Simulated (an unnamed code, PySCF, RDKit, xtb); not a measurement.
# Isomers of ZrBr3F, a sample narrowed down, part 2 of 2

Which of a sample of isomers of ZrBr3F is the most stable in the gas at 298.15 K, and what are its properties? The sample is small against all isomers, and the most stable one of this formula need not be in it. One structure proposed beforehand is put among the starts (marked given), to see whether the search confirms or beats it.

xtb, the unnamed code and PySCF; isolated molecules. Earlier steps stand in the parts before.

### Step 13. Density, orbitals and dipole (PBE0/def2-TZVPD)

input.yaml

```yaml
crystal:
  periodic: [false, false, false]
  atoms:
    - {symbol: Br, position_ang: [2.218457, -1.394721, -0.495179]}
    - {symbol: Br, position_ang: [-1.633903, -0.996188, -1.663565]}
    - {symbol: Br, position_ang: [0.598149, 2.289805, -0.899561]}
    - {symbol: F, position_ang: [-0.395074, -0.097665, 1.561966]}
    - {symbol: Zr, position_ang: [0.154226, -0.053153, -0.234574]}
basis:
  gaussian:
    orbitals: def2-TZVPD
hamiltonian:
  xc: pbe0
output: {forces: true, orbitals: {seedname: orbitals}}
```

The run is started by

```
$ dft run input.yaml --threads 2 --pin off --max-ram 6090MiB --events-out events.jsonl --progress --plain --runs-dir runs
```

What it wrote, shortened:

```text
Warning: RAYON_NUM_THREADS=2 ignored (pool sized by the plan → 2); use --threads N
Functional definition: PBE0
  name "PBE0"
[...]
2012 factors; their error is unknown
[...]
mean field -214119.30816801 eV, -7868.7394398946 hartree, gradient 3.4e-5 eV, S^2 0.000000; 0 other end points of the search recorded, 0 dependent functions left out
[...]
reference -214119.30821733 eV, -7868.7394417072 hartree; 63, 63 occupied and 188, 188 virtual orbitals, 2012 factors
Total energy: -214119.30821733 eV, -7868.7394417072 hartree
Atom 0 at     2.218457    -1.394721    -0.495179 Å, force     0.019798    -0.015352     0.008186 eV/Å
Atom 1 at    -1.633903    -0.996188    -1.663565 Å, force    -0.023600    -0.011015    -0.004796 eV/Å
Atom 2 at     0.598149     2.289805    -0.899561 Å, force     0.001656     0.026132     0.003800 eV/Å
Atom 3 at    -0.395074    -0.097665     1.561966 Å, force     0.012828     0.001098    -0.042506 eV/Å
Atom 4 at     0.154226    -0.053153    -0.234574 Å, force    -0.010682    -0.000863     0.035316 eV/Å
Dipole moment:     0.010073     0.000824    -0.033048 e Å
```

It took 19 s on 2 threads of Intel Xeon Platinum 8259CL at 2.50GHz (Skylake/Cascade Lake), shared host; peak memory 1.4 GiB.

### Step 14. Electronic excitations (TD-PBE0/def2-SVPD)

An in-house driver calls PySCF's response routines at TD-PBE0/def2-SVPD; it has no typed input.

What it wrote:

```text
coarse grid: 35504 points
cycle   1  E = -7866.5077779723  dE = -7.976e+00  |g| = 2.144e+00  |ddm| = 5.020e+00
cycle   2  E = -7865.4347890192  dE =  1.073e+00  |g| = 2.737e+00  |ddm| = 5.936e+00
cycle   3  E = -7867.6201883350  dE = -2.185e+00  |g| = 5.121e-01  |ddm| = 4.420e+00
cycle   4  E = -7867.6035444756  dE =  1.664e-02  |g| = 6.601e-01  |ddm| = 1.037e+00
cycle   5  E = -7867.6828199781  dE = -7.928e-02  |g| = 6.684e-02  |ddm| = 4.495e-01
cycle   6  E = -7867.6838869580  dE = -1.067e-03  |g| = 1.343e-02  |ddm| = 8.768e-02
cycle   7  E = -7867.6839208361  dE = -3.388e-05  |g| = 4.509e-03  |ddm| = 1.859e-02
cycle   8  E = -7867.6839252070  dE = -4.371e-06  |g| = 6.519e-04  |ddm| = 4.886e-03
final grid: 65232 points
cycle   9  E = -7867.6838527110  dE = -8.239e-08  |g| = 1.008e-03  |ddm| = 2.775e-03
cycle  10  E = -7867.6838517401  dE =  9.709e-07  |g| = 2.015e-03  |ddm| = 3.734e-03
cycle  11  E = -7867.6838530258  dE = -1.286e-06  |g| = 2.384e-04  |ddm| = 2.579e-03
cycle  12  E = -7867.6838530371  dE = -1.124e-08  |g| = 7.125e-05  |ddm| = 2.355e-04
cycle  13  E = -7867.6838530380  dE = -9.604e-10  |g| = 9.678e-06  |ddm| = 6.034e-05
converged SCF energy = -7867.6838530380

Static polarisability (au): isotropic 106.033, principal 84.689 116.700 116.709

Singlet excitations
state   eV       nm        f      main configurations
  1   4.8949    253.3   0.00876   H->L 0.68, H-1->L 0.09, H-2->L+1 0.09
  2   4.8950    253.3   0.00875   H->L+1 0.68, H-1->L+1 0.09, H-2->L 0.09
  3   5.0146    247.2   0.00000   H-2->L 0.46, H-1->L+1 0.46
  4   5.0870    243.7   0.00162   H-1->L 0.46, H-2->L+1 0.46
  5   5.1779    239.4   0.02786   H-3->L 0.32, H-2->L+1 0.17, H-1->L 0.17
  6   5.1780    239.4   0.02788   H-3->L+1 0.32, H-1->L+1 0.17, H-2->L 0.17
  7   5.4975    225.5   0.02720   H-3->L 0.54
  8   5.4976    225.5   0.02719   H-3->L+1 0.54

Triplet excitations (Tamm-Dancoff, eV): 4.5637 4.5642 4.8285
```

The roots found:

| excited state | energy (eV) | strength |
| --- | --- | --- |
| 1 | 4.895 | 0.0088 |
| 2 | 4.895 | 0.0088 |
| 3 | 5.015 | 0.0000 |
| 4 | 5.087 | 0.0016 |
| 5 | 5.178 | 0.0279 |
| 6 | 5.178 | 0.0279 |
| 7 | 5.497 | 0.0272 |
| 8 | 5.498 | 0.0272 |

### Step 15. The cation at the same geometry (PBE0/def2-TZVPD)

Changes to input.yaml since step 13:

```diff
@@ -11,4 +11,7 @@
     orbitals: def2-TZVPD
+total_charge: 1
+magnetization:
+  spin_polarized: true
+  initial_magnetization: 1
 hamiltonian:
   xc: pbe0
-output: {forces: true, orbitals: {seedname: orbitals}}
```

The run is started by

```
$ dft run input.yaml --threads 2 --pin off --max-ram 6090MiB --events-out events.jsonl --progress --plain --runs-dir runs
```

What it wrote:

```text
Warning: RAYON_NUM_THREADS=2 ignored (pool sized by the plan → 2); use --threads N
[... 2 set-up lines as earlier in the session ...]
  parameter a = 0.25
  parameter kappa = 0.804
  parameter beta = 0.06672455060314922
  exchange = (1 - a)*pbe_x(kappa = kappa, mu = beta*pi^2/3) + a*exact_x
  correlation = pbe_c(beta = beta)
2012 factors; their error is unknown
mean field evaluation 1: about -214101.4477 eV, gradient 4.5e1 eV
mean field evaluation 2: about -214005.6945 eV, gradient 1.6e2 eV
mean field evaluation 4: about -214107.1911 eV, gradient 9.6e0 eV
mean field evaluation 8: about -214107.6560 eV, gradient 2.7e-1 eV
mean field evaluation 16: about -214108.6326 eV, gradient 2.6e-3 eV
mean field evaluation 32: about -214108.6326 eV, gradient 2.5e-5 eV
mean field -214108.63258500 eV, -7868.3471194552 hartree, gradient 9.1e-6 eV, S^2 0.767454; 6 other end points of the search recorded, 0 dependent functions left out
reference -214108.63262810 eV, -7868.3471210390 hartree; 63, 62 occupied and 188, 189 virtual orbitals, 2012 factors
Total energy: -214108.63262810 eV, -7868.3471210390 hartree
```

Wall time 75 s (2 threads of Intel Xeon Platinum 8259CL at 2.50GHz (Skylake/Cascade Lake), shared host); peak memory 1.8 GiB.

Difference from the parent: 10.68 eV.

### Step 16. The anion at the same geometry (PBE0/def2-TZVPD)

Changes to input.yaml since step 15:

```diff
@@ -1 +1,4 @@
+basis:
+  gaussian:
+    orbitals: def2-TZVPD
 crystal:
@@ -8,6 +11,3 @@
     - {symbol: Zr, position_ang: [0.154226, -0.053153, -0.234574]}
-basis:
-  gaussian:
-    orbitals: def2-TZVPD
-total_charge: 1
+total_charge: -1
 magnetization:
@@ -17 +17,3 @@
   xc: pbe0
+scf:
+  lower_state_search: off
```

The run is started by

```
$ dft run input.yaml --threads 2 --pin off --max-ram 6090MiB --events-out events.jsonl --progress --plain --runs-dir runs
```

What it wrote, shortened:

```text
Warning: RAYON_NUM_THREADS=2 ignored (pool sized by the plan → 2); use --threads N
[... 2 set-up lines as earlier in the session ...]
[...]
1709 factors; integrals over basis functions are off by at most 7.9e-4 eV
[...]
mean field -214120.41571191 eV, -7868.7801413820 hartree, gradient 3.5e-6 eV, S^2 0.752660; 0 other end points of the search recorded, 0 dependent functions left out
reference -214120.41576698 eV, -7868.7801434060 hartree; 64, 63 occupied and 187, 188 virtual orbitals, 1709 factors
Total energy: -214120.41576698 eV, -7868.7801434060 hartree
Checks for a lower state left out: stability, starts, cluster_reference, orbital_swaps, neighbouring_geometries, increment
```

Wall time 38 s (2 threads of Intel Xeon Platinum 8259CL at 2.50GHz (Skylake/Cascade Lake), shared host); peak memory 1.3 GiB.

Parent less the species with the added electron: 1.11 eV.

### Step 17. The triplet at the same geometry (PBE0/def2-TZVPD)

Changes to input.yaml since step 16:

```diff
@@ -1,4 +1 @@
-basis:
-  gaussian:
-    orbitals: def2-TZVPD
 crystal:
@@ -11,9 +8,9 @@
     - {symbol: Zr, position_ang: [0.154226, -0.053153, -0.234574]}
-total_charge: -1
+basis:
+  gaussian:
+    orbitals: def2-TZVPD
 magnetization:
   spin_polarized: true
-  initial_magnetization: 1
+  initial_magnetization: 2
 hamiltonian:
-  xc: pbe0
-scf:
-  lower_state_search: off
+  xc: {name: PBE0}
```

The run is started by

```
$ dft run input.yaml --threads 2 --pin off --max-ram 6090MiB --events-out events.jsonl --progress --plain --runs-dir runs
```

What it wrote, shortened:

```text
Warning: RAYON_NUM_THREADS=2 ignored (pool sized by the plan → 2); use --threads N
[... 2 set-up lines as earlier in the session ...]
[...]
1709 factors; integrals over basis functions are off by at most 7.9e-4 eV
[...]
mean field -214114.69148202 eV, -7868.5697798136 hartree, gradient 4.7e-6 eV, S^2 2.006828; 14 other end points of the search recorded, 0 dependent functions left out
reference -214114.69154182 eV, -7868.5697820113 hartree; 64, 62 occupied and 187, 189 virtual orbitals, 1709 factors
Total energy: -214114.69154182 eV, -7868.5697820113 hartree
```

Wall time 6.2 min (2 threads of Intel Xeon Platinum 8259CL at 2.50GHz (Skylake/Cascade Lake), shared host); peak memory 1.7 GiB.

It lies 4.62 eV above the singlet.

### Step 18. Outcome

What follows sums up all 2 parts.

| quantity | value |
| --- | --- |
| lowest structure found | [F][Zr]([Br])([Br])[Br], singlet |
| next finalist | [F][Zr]([Br])([Br])[Br] ‡, triplet, 79.4 kcal/mol higher in G |
| share at equilibrium, among the finalists | 100.0 % |
| funnel | 8 starts, 1 minima at GFN2-xTB from these starts (2 with those found later), 2 screening runs, 2 relaxed, 2 ranked |
| dipole moment (PBE0/def2-TZVPD) | 0.17 D |
| HOMO energy (PBE0/def2-TZVPD) | -8.91 eV |
| LUMO energy (PBE0/def2-TZVPD) | -2.71 eV |
| HOMO–LUMO gap (PBE0/def2-TZVPD) | 6.21 eV |
| lowest excitation (TD-PBE0/def2-SVPD) | 4.89 eV (f = 0.009) |
| lowest triplet excitation, same level, Tamm-Dancoff | 4.56 eV |
| vertical ionisation energy | 10.68 eV |
| vertical electron affinity | 1.11 eV |
| vertical triplet less singlet | +4.62 eV |

**Reading.** The lowest structure found is `[F][Zr]([Br])([Br])[Br]`. Among the finalists first place is clear (79.4 kcal/mol); structures outside the list aren't covered. All structures in one piece share one bonding pattern, so no isomers were compared. Spin-orbit coupling, which matters for elements this heavy, is left out. The structure proposed beforehand is the winner, but it had no rival of another bonding pattern. Lowest found is not proven lowest: the search is finite, and each finalist counts with one conformer. Only 1 drawn pattern was tried, so whole families of isomers are missing, and the result ranks this sample alone.

‡ marks the bonded skeleton alone, with all bonds drawn single: no Lewis structure was assigned that passes a check against the bond lengths.
